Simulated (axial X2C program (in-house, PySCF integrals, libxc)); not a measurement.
# A two-component session on HfSe⁺: properties at the nuclei

Aim: properties at the nuclei of HfSe⁺, with spin–orbit coupling in the Hamiltonian from the start.

Program: an in-house X2C program for linear molecules on PySCF integrals. Level of theory: two-component X2C with atomic mean-field terms, Hf dyall-cv3z, Se dyall-cv3z. These are calculated values, not measurements.

## 1. The job

Input file task.json:

```json
{"zs": [72, 34], "q": 1, "bas": ["dyall-cv3z", "dyall-cv3z"], "r0": 2.35, "levels": ["PBE0", "HF", "BHandHLYP", "B3LYP", "LDA"], "nst": 3}
```

Keys: zs atomic numbers; q charge; bas basis sets; r0 starting distance in Å; levels methods (HF also brings MP2); nst determinants followed.

Launch:

```console
$ python soeom.py task.json out
```

Nuclei are Gaussian, cores are contracted, and the Gaunt term is on.

## 2. Expectation values, lowest determinant

R = 2.248 Å. State: Ω = 1/2 (excess of +ω over −ω: ω = 1/2).

Output of the PBE0 run:

```text
two-component X2C + atomic mean field  PBE0
basis functions 287  fitting functions 1503  grid points 5800
iter        total energy     max residual
   1     -17505.082020485     7.81e-06
   2     -17505.082020492     9.05e-06
   3     -17505.082020494     3.80e-06
   4     -17505.082020495     2.10e-06
converged
one-electron -25184.84873314  Coulomb 7517.96031508  exact exchange -98.57148339  xc functional -302.27314480  nuclear repulsion 576.25703396  atomic mean-field constant -13.60600821
```

The highest occupied spinor is 52% Hf s, 39% Hf d, 4% Se p.

| level | Eeff magnitude (GV/cm) | Ws magnitude Hf (kHz) | A∥/gI Hf (MHz) | qzz Hf (a.u.) | A∥/gI Se (MHz) | qzz Se (a.u.) |
| --- | --- | --- | --- | --- | --- | --- |
| PBE0 | 20.8 | 36.2 | 10500 | -5.67 | 153 | -1.66 |
| HF | 23 | 38.8 | 10700 | -5.11 | 101 | -2.16 |
| BHandHLYP | 22.1 | 38.3 | 10600 | -5.47 | 120 | -1.64 |
| B3LYP | 22 | 38.4 | 10400 | -5.83 | 141 | -1.54 |
| LDA | 21.7 | 37.9 | 10600 | -6.14 | 168 | -1.56 |

Eeff is the effective electric field on the electron dipole moment in this Ω state and Ws the scalar–pseudoscalar constant (defined with the proton number Z and per Ω); A∥ is the parallel hyperfine constant, which follows by multiplying with the nuclear g factor gI = μI/(I μN); qzz is the electric field gradient, eQq0 = 234.96 MHz × Q/barn × qzz. The operators were transformed with the bare-nucleus X2C matrices.

## 3. Expectation values, a higher determinant

R = 2.248 Å. State: Ω = 3/2 (excess of +ω over −ω: ω = 3/2), 0.68 eV above the lowest in the PBE0 search for states (made at or near this distance, with looser thresholds).

Output of the PBE0 run:

```text
two-component X2C + atomic mean field  PBE0
basis functions 287  fitting functions 1503  grid points 5800
iter        total energy     max residual
   1     -17505.057187085     4.22e-06
   2     -17505.057187086     1.07e-05
   3     -17505.057187087     1.77e-06
converged
one-electron -25188.67618908  Coulomb 7521.89646936  exact exchange -98.59491923  xc functional -302.33357388  nuclear repulsion 576.25703396  atomic mean-field constant -13.60600821
```

The highest occupied spinor is 98% Hf d.

| level | Eeff magnitude (GV/cm) | Ws magnitude Hf (kHz) | A∥/gI Hf (MHz) | qzz Hf (a.u.) | A∥/gI Se (MHz) | qzz Se (a.u.) |
| --- | --- | --- | --- | --- | --- | --- |
| PBE0 | 1.08 | 0.378 | 761 | -0.49 | -25 | -0.90 |
| HF | 0.933 | 0.0225 | 817 | 0.87 | -59.7 | -1.63 |
| BHandHLYP | 1.5 | 0.514 | 924 | 0.06 | -26 | -0.95 |
| B3LYP | 1.06 | 0.347 | 772 | -0.63 | -14.6 | -0.65 |
| LDA | 1.12 | 0.476 | 575 | -1.20 | -4.25 | -0.56 |

## 4. Expectation values, a higher determinant

R = 2.248 Å. State: Ω = 5/2 (excess of +ω over −ω: ω = 5/2), 1.04 eV above the lowest in the PBE0 search for states (made at or near this distance, with looser thresholds).

Output of the PBE0 run:

```text
two-component X2C + atomic mean field  PBE0
basis functions 287  fitting functions 1503  grid points 5800
iter        total energy     max residual
   1     -17505.043635255     1.35e-05
   2     -17505.043635243     2.46e-05
   3     -17505.043635272     5.99e-06
   4     -17505.043635274     2.16e-06
converged
one-electron -25188.25869659  Coulomb 7521.48445962  exact exchange -98.59369678  xc functional -302.32672727  nuclear repulsion 576.25703396  atomic mean-field constant -13.60600821
```

The highest occupied spinor is 99% Hf d.

| level | Eeff magnitude (GV/cm) | Ws magnitude Hf (kHz) | A∥/gI Hf (MHz) | qzz Hf (a.u.) | A∥/gI Se (MHz) | qzz Se (a.u.) |
| --- | --- | --- | --- | --- | --- | --- |
| PBE0 | 0.34 | 0.0956 | 220 | -0.84 | 8.15 | -0.95 |
| HF | 1.47 | 0.747 | 29.5 | 0.64 | -32.3 | -1.75 |
| BHandHLYP | 0.303 | 0.0438 | 70.2 | -0.23 | -3.69 | -1.00 |
| B3LYP | 0.371 | 0.115 | 216 | -0.99 | 4.44 | -0.71 |
| LDA | 0.699 | 0.273 | 375 | -1.61 | 6.67 | -0.62 |

## 5. Results

| quantity | value |
| --- | --- |
| lowest determinant | Ω = 1/2 (excess of +ω over −ω: ω = 1/2) |
| Eeff magnitude (GV/cm), PBE0 | 20.8 |
| Ws magnitude Hf (kHz), PBE0 | 36.2 |
| A∥/gI Hf (MHz), PBE0 | 10500 |
| qzz Hf (a.u.), PBE0 | -5.67 |
| higher determinant | Ω = 3/2 (excess of +ω over −ω: ω = 3/2) |
| Eeff magnitude (GV/cm), PBE0, higher determinant | 1.08 |
| Ws magnitude Hf (kHz), PBE0, higher determinant | 0.378 |
| A∥/gI Hf (MHz), PBE0, higher determinant | 761 |
| qzz Hf (a.u.), PBE0, higher determinant | -0.49 |
| higher determinant | Ω = 5/2 (excess of +ω over −ω: ω = 5/2) |
| Eeff magnitude (GV/cm), PBE0, higher determinant | 0.34 |
| Ws magnitude Hf (kHz), PBE0, higher determinant | 0.0956 |
| A∥/gI Hf (MHz), PBE0, higher determinant | 220 |
| qzz Hf (a.u.), PBE0, higher determinant | -0.84 |

**Reading.** In the first state, the effective field runs from 20.8 to 23 GV/cm over the mean-field levels. The expectation values come from single determinants, which for open shells can mix terms of unlike spin or miss the lowest Ω, so a determinant need not be a state. Eeff is the effective electric field on the electron dipole moment in this Ω state and Ws the scalar–pseudoscalar constant (defined with the proton number Z and per Ω); A∥ is the parallel hyperfine constant, which follows by multiplying with the nuclear g factor gI = μI/(I μN); qzz is the electric field gradient, eQq0 = 234.96 MHz × Q/barn × qzz. The operators were transformed with the bare-nucleus X2C matrices.

Time and hardware: 3 timed runs behind this (inputs of 2 atoms) took 16 to 17 s of wall time each, on one thread of Arm Neoverse N1. The hosts were shared with other jobs, which can slow a run.
